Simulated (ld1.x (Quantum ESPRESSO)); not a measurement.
# Curium: generating and testing a TM potential, part 2 of 2

Aim: build the potential from the settings below, then test how well it stands in for the atom: other configurations, scattering, ghost states and the plane-wave cutoff that it needs.

ld1.x (Quantum ESPRESSO) 7.5; PBEsol, scalar-relativistic. Step numbers count through all parts.

## 3. Transferability test

Contents of Cm.test.in:

```
 &input
   title='Cm', zed=96., rel=1, dft='PBESOL', iswitch=2,
   config='[Rn] 5f7 6d1 7s2 7p0'
 /
 &test
   file_pseudo='Cm.UPF', nconf=8,
   configts(1)='5f7 6s2 6p6 6d1 7s2 7p0',
   configts(2)='5f7 6s2 6p6 6d1 7s1 7p0',
   configts(3)='5f7 6s2 6p6 6d1 7s0 7p0',
   configts(4)='5f7 6s2 6p6 6d0 7s0 7p0',
   configts(5)='5f7 6s2 6p6 6d2 7s0 7p0',
   configts(6)='5f8 6s2 6p6 6d0 7s2 7p0',
   configts(7)='5f6 6s2 6p6 6d2 7s2 7p0',
   configts(8)='5f7 6s2 6p6 6d1.5 7s1.5 7p0'
 /
```

Run with:

```bash
ld1.x < Cm.test.in > Cm.test.out
```

Cm.test.out, the pseudopotential blocks, each with the warnings that came before it:

```text
     Warning: convergence not achieved
     ---------------------- Testing the pseudopotential ----------------------

     Cm
     scalar relativistic calculation

     atomic number is 96.00   valence charge is 18.00
     dft =PBESOL   lsd =0 sic =0 latt =0  beta=0.20 tr2=1.0E-14
     mesh =1295 r(mesh) = 100.54967 xmin = -7.00 dx = 0.01250

     n l     nl             e AE (Ry)        e PS (Ry)    De AE-PS (Ry)
     4 3     5F   1( 7.00)       -0.50037       -0.50026       -0.00011
     1 0     6S   1( 2.00)       -4.12400       -4.12405        0.00005
     2 1     6P   1( 6.00)       -1.90919       -1.90920        0.00000
     3 2     6D   1( 1.00)       -0.14932       -0.14932        0.00000
     2 0     7S   1( 2.00)       -0.33498       -0.33998        0.00500
     3 1     7P   1( 0.00)       -0.07955       -0.08162        0.00207

     eps = 8.5E-11  iter =201

     Etot =  -62436.475993 Ry,  -31218.237997 Ha, -849491.532047 eV
     Etotps =  -191.484888 Ry,     -95.742444 Ha,   -2605.284630 eV

     Ekin =     125.276812 Ry,      62.638406 Ha,    1704.477864 eV
     Encl =    -393.853160 Ry,    -196.926580 Ha,   -5358.645227 eV
     Ehrt =     173.496044 Ry,      86.748022 Ha,    2360.533929 eV
     Ecxc =     -19.610600 Ry,      -9.805300 Ha,    -266.815812 eV
     Epseu=     -76.793984 Ry,     -38.396992 Ha,   -1044.835384 eV

     ---------------------- End of pseudopotential test ----------------------

     Warning: convergence not achieved
     ---------------------- Testing the pseudopotential ----------------------

     Cm
     [...]
     n l     nl             e AE (Ry)        e PS (Ry)    De AE-PS (Ry)
     4 3     5F   1( 7.00)       -0.97332       -0.97698        0.00365
     1 0     6S   1( 2.00)       -4.59854       -4.60200        0.00346
     2 1     6P   1( 6.00)       -2.38313       -2.38616        0.00303
     3 2     6D   1( 1.00)       -0.57819       -0.58023        0.00204
     2 0     7S   1( 1.00)       -0.72878       -0.73675        0.00797  !
     3 1     7P   1( 0.00)       -0.39938       -0.40462        0.00524  !

     eps = 2.9E-10  iter =201

     Etot =  -62435.948403 Ry,  -31217.974202 Ha, -849484.353818 eV
     Etotps =  -190.950580 Ry,     -95.475290 Ha,   -2598.014995 eV
     dEtot_ae =       0.527590 Ry
     dEtot_ps =       0.534308 Ry,   Delta E=      -0.006718 Ry

     [...]
     ---------------------- End of pseudopotential test ----------------------

     Warning: convergence not achieved
     ---------------------- Testing the pseudopotential ----------------------

     Cm
     [...]
     n l     nl             e AE (Ry)        e PS (Ry)    De AE-PS (Ry)
     4 3     5F   1( 7.00)       -1.51942       -1.52773        0.00832  !
     1 0     6S   1( 2.00)       -5.14766       -5.15543        0.00776  !
     2 1     6P   1( 6.00)       -2.92835       -2.93509        0.00674  !
     3 2     6D   1( 1.00)       -1.06583       -1.07065        0.00482
     2 0     7S   1( 0.00)       -1.16038       -1.17244        0.01206  !
     3 1     7P   1( 0.00)       -0.76060       -0.77057        0.00997  !

     eps = 3.8E-10  iter =201

     Etot =  -62435.007172 Ry,  -31217.503586 Ha, -849471.547716 eV
     Etotps =  -189.998906 Ry,     -94.999453 Ha,   -2585.066814 eV
     dEtot_ae =       1.468821 Ry
     dEtot_ps =       1.485982 Ry,   Delta E=      -0.017161 Ry

     [...]
     ---------------------- End of pseudopotential test ----------------------

     Warning: convergence not achieved
     ---------------------- Testing the pseudopotential ----------------------

     Cm
     [...]
     n l     nl             e AE (Ry)        e PS (Ry)    De AE-PS (Ry)
     4 3     5F   1( 7.00)       -2.25877       -2.26454        0.00577  !
     1 0     6S   1( 2.00)       -5.89396       -5.90224        0.00828  !
     2 1     6P   1( 6.00)       -3.65394       -3.66159        0.00765  !
     3 2     6D   1( 0.00)       -1.69603       -1.70311        0.00708  !
     2 0     7S   1( 0.00)       -1.69916       -1.71482        0.01567  !
     3 1     7P   1( 0.00)       -1.20874       -1.22503        0.01629  !

     eps = 1.5E-09  iter =201

     Etot =  -62433.632361 Ry,  -31216.816181 Ha, -849452.842458 eV
     Etotps =  -188.617692 Ry,     -94.308846 Ha,   -2566.274440 eV
     dEtot_ae =       2.843632 Ry
     dEtot_ps =       2.867196 Ry,   Delta E=      -0.023564 Ry

     [...]
     ---------------------- End of pseudopotential test ----------------------

     Warning: convergence not achieved
     ---------------------- Testing the pseudopotential ----------------------

     Cm
     [...]
     n l     nl             e AE (Ry)        e PS (Ry)    De AE-PS (Ry)
     4 3     5F   1( 7.00)       -0.88241       -0.89206        0.00965  !
     1 0     6S   1( 2.00)       -4.50385       -4.51105        0.00721  !
     2 1     6P   1( 6.00)       -2.29596       -2.30206        0.00610  !
     3 2     6D   1( 2.00)       -0.51949       -0.52285        0.00336
     2 0     7S   1( 0.00)       -0.68372       -0.69290        0.00917  !
     3 1     7P   1( 0.00)       -0.37103       -0.37684        0.00582  !

     eps = 2.4E-11  iter =201

     Etot =  -62435.791021 Ry,  -31217.895511 Ha, -849482.212524 eV
     Etotps =  -190.787080 Ry,     -95.393540 Ha,   -2595.790462 eV
     dEtot_ae =       0.684972 Ry
     dEtot_ps =       0.697808 Ry,   Delta E=      -0.012836 Ry

     [...]
     ---------------------- End of pseudopotential test ----------------------

     Warning: convergence not achieved
     ---------------------- Testing the pseudopotential ----------------------

     Cm
     [...]
     n l     nl             e AE (Ry)        e PS (Ry)    De AE-PS (Ry)
     4 3     5F   1( 8.00)       -0.22714       -0.22708       -0.00007
     1 0     6S   1( 2.00)       -3.87403       -3.87916        0.00513  !
     2 1     6P   1( 6.00)       -1.71635       -1.71734        0.00099
     3 2     6D   1( 0.00)       -0.07780       -0.08004        0.00224
     2 0     7S   1( 2.00)       -0.28935       -0.29337        0.00403
     3 1     7P   1( 0.00)       -0.06491       -0.06594        0.00103

     eps = 6.4E-10  iter =201

     Etot =  -62436.728500 Ry,  -31218.364250 Ha, -849494.967579 eV
     Etotps =  -191.732364 Ry,     -95.866182 Ha,   -2608.651700 eV
     dEtot_ae =      -0.252507 Ry
     dEtot_ps =      -0.247475 Ry,   Delta E=      -0.005032 Ry

     [...]
     ---------------------- End of pseudopotential test ----------------------

     Warning: convergence not achieved
     ---------------------- Testing the pseudopotential ----------------------

     Cm
     [...]
     n l     nl             e AE (Ry)        e PS (Ry)    De AE-PS (Ry)
     4 3     5F   1( 6.00)       -0.77912       -0.78183        0.00271
     1 0     6S   1( 2.00)       -4.36384       -4.36018       -0.00366
     2 1     6P   1( 6.00)       -2.08618       -2.08806        0.00189
     3 2     6D   1( 2.00)       -0.21329       -0.21048       -0.00282
     2 0     7S   1( 2.00)       -0.36603       -0.37317        0.00715  !
     3 1     7P   1( 0.00)       -0.08509       -0.08899        0.00390

     eps = 1.6E-10  iter =201

     Etot =  -62436.014449 Ry,  -31218.007225 Ha, -849485.252418 eV
     Etotps =  -191.024977 Ry,     -95.512489 Ha,   -2599.027218 eV
     dEtot_ae =       0.461544 Ry
     dEtot_ps =       0.459911 Ry,   Delta E=       0.001633 Ry

     [...]
     ---------------------- End of pseudopotential test ----------------------

     Warning: convergence not achieved
     ---------------------- Testing the pseudopotential ----------------------

     Cm
     [...]
     n l     nl             e AE (Ry)        e PS (Ry)    De AE-PS (Ry)
     4 3     5F   1( 7.00)       -0.47094       -0.47336        0.00242
     1 0     6S   1( 2.00)       -4.09296       -4.09462        0.00166
     2 1     6P   1( 6.00)       -1.88098       -1.88231        0.00133
     3 2     6D   1( 1.50)       -0.13413       -0.13467        0.00054
     2 0     7S   1( 1.50)       -0.32448       -0.32990        0.00542  !
     3 1     7P   1( 0.00)       -0.07671       -0.07892        0.00222

     eps = 1.8E-12  iter =201

     Etot =  -62436.382063 Ry,  -31218.191032 Ha, -849490.254063 eV
     Etotps =  -191.388376 Ry,     -95.694188 Ha,   -2603.971514 eV
     dEtot_ae =       0.093930 Ry
     dEtot_ps =       0.096512 Ry,   Delta E=      -0.002582 Ry

     [...]
     ---------------------- End of pseudopotential test ----------------------
```

Excitation and ionisation energies from 5f7 6s2 6p6 6d1 7s2 7p0, with the error of the potential. A star marks tests that logged a warning.

```csv
valence configuration,charge,ΔE all-electron (eV),error AE − PS (meV)
5f7 6s2 6p6 6d1 7s1 7p0 *,+1,7.178,-91
5f7 6s2 6p6 6d1 7s0 7p0 *,+2,19.984,-233
5f7 6s2 6p6 6d0 7s0 7p0 *,+3,38.690,-321
5f7 6s2 6p6 6d2 7s0 7p0 *,+1,9.320,-175
5f8 6s2 6p6 6d0 7s2 7p0 *,0,-3.436,-68
5f6 6s2 6p6 6d2 7s2 7p0 *,0,6.280,+22
5f7 6s2 6p6 6d1.5 7s1.5 7p0 *,0,1.278,-35
```

## 4. Does it scatter like the atom?

Taken from the files of the generation run. The phase is arctan(r·u′/u) with u = r·R, unwrapped, with energies in Ry. A pole is an energy at which the radial function vanishes at the test radius. The pseudo phase is shifted by a multiple of π to meet the all-electron one at the reference energy. Levels narrower than the energy grid can be missing from the poles. The last column is the largest difference on the grid between −1 and +1 Ry.

```tsv
channel	radius (bohr)	reference (Ry)	poles AE	poles PS	window around the reference with phases within 0.05 rad (Ry)	largest difference near zero (rad)
s	3.69	-4.12	-4.13, 0.67	-4.13, 0.64	below 2.1	0.037
p	3.69	-1.91	-1.88, 1.86	-1.88, 1.74	below 0.1	0.088
d	3.69	-0.15	0.24, 3.74	0.24, 3.56	below 1.4	0.003
f	3.69	-0.50	-0.48, 2.38	-0.48, 2.40	below 3.7	0.006
```

Phases (rad) along the scan:

```tsv
E (Ry)	p AE	p PS	s AE	s PS
-6.00	1.456	1.456	1.454	1.454
-5.48	1.450	1.450	1.447	1.447
-4.96	1.443	1.443	1.440	1.440
-4.44	1.434	1.434	1.430	1.430
-3.92	1.424	1.424	-1.717	-1.717
-3.40	1.411	1.411	-1.733	-1.733
-2.88	1.391	1.391	-1.752	-1.752
-2.36	1.355	1.355	-1.778	-1.778
-1.84	-1.650	-1.650	-1.821	-1.821
-1.32	-1.804	-1.804	-1.905	-1.905
-0.80	-1.893	-1.894	-2.167	-2.173
-0.28	-2.101	-2.110	-3.860	-3.897
0.24	-3.152	-3.241	-4.578	-4.587
0.76	-4.367	-4.399	-4.731	-4.738
1.28	-4.606	-4.624	-4.822	-4.832
1.80	-4.704	-4.721	-4.929	-4.950
2.32	-4.771	-4.794	-5.180	-5.269
2.84	-4.839	-4.883	-6.571	-6.926
3.36	-4.949	-5.086	-7.521	-7.581
3.88	-5.291	-6.431	-7.701	-7.726
4.40	-7.042	-7.544	-7.776	-7.793
4.92	-7.596	-7.717	-7.821	-7.835
```

## 5. Plane-wave convergence, by spherical Bessel functions

A separate test, outside the generator: the pseudo-atom's Hamiltonian at the reference potential is diagonalised in spherical Bessel functions j_l(qr) that vanish at 20 bohr, with q² up to the cutoff.

All-electron valence levels (Ry): 6p -1.9092, 7p -0.0795, 6d -0.1493, 5f -0.5004, 6s -4.1240, 7s -0.3350. The lowest levels of each channel (Ry) by cutoff; the last column sums, over occupied levels, occupation times the distance from the level at 400 Ry. A positive value at high cutoff is not a bound level.

```tsv
cutoff (Ry)	p #1	p #2	d #1	f #1	s #1	s #2	Σ f·Δε (mRy)
8	-1.8786	-0.0775	-0.1381	0.0976	-3.2229	-0.2326	6396.9
21	-1.9075	-0.0811	-0.1493	0.0975	-4.0398	-0.3271	4389.4
45	-1.9092	-0.0815	-0.1493	0.0974	-4.0932	-0.3359	4253.6
80	-1.9092	-0.0816	-0.1493	-0.2021	-4.1220	-0.3398	2091.8
140	-1.9092	-0.0816	-0.1493	-0.4945	-4.1240	-0.3400	40.4
160	-1.9092	-0.0816	-0.1493	-0.4996	-4.1240	-0.3400	4.9
200	-1.9092	-0.0816	-0.1493	-0.5002	-4.1241	-0.3400	0.7
260	-1.9092	-0.0816	-0.1493	-0.5002	-4.1241	-0.3400	0.2
400	-1.9092	-0.0816	-0.1493	-0.5003	-4.1241	-0.3400	0.0
```

The sum stays within 10 mRy from 160 Ry and within 1 mRy from 200 Ry. The sum leaves out empty levels, which can need more. Ghost test: no level below the all-electron spectrum of its channel (p, d, f, s tested).

## 6. Outcome

The summary covers parts 1 to 2.

| quantity | value |
| --- | --- |
| cutoffs for 10 and 1 mRy, occupied levels | 160 Ry and 200 Ry |
| bound ghosts | none found |
| largest miss of a reference level | 68 meV (7s) |
| largest test error (AE − PS) | -321 meV, for 5f7 6s2 6p6 6d0 7s0 7p0 (one of 8 tests with a warning) |
| largest phase difference near zero energy, channels read | 0.088 rad |

Already in the reference configuration the 7s level is off by 68 meV; it has no partial wave or projector of its own. By total energies transferability is poor: the largest error is 321 meV on 38.7 eV, for 5f7 6s2 6p6 6d0 7s0 7p0. By its cutoff, 160 Ry for the looser tolerance, it is very hard. The slowest occupied level is 5f: taken alone it needs 160 Ry to come within 1 mRy, against 110 Ry for 6s. No bound ghost shows below the valence levels. Near zero energy the largest phase difference among the channels read is 0.09 rad, in the p channel. These are tests on the free atom; a crystal test is still owed.

The calculation behind this took 4.6 s of wall time on one thread of Arm Neoverse V2. The machine was shared with other jobs, which can slow a run.
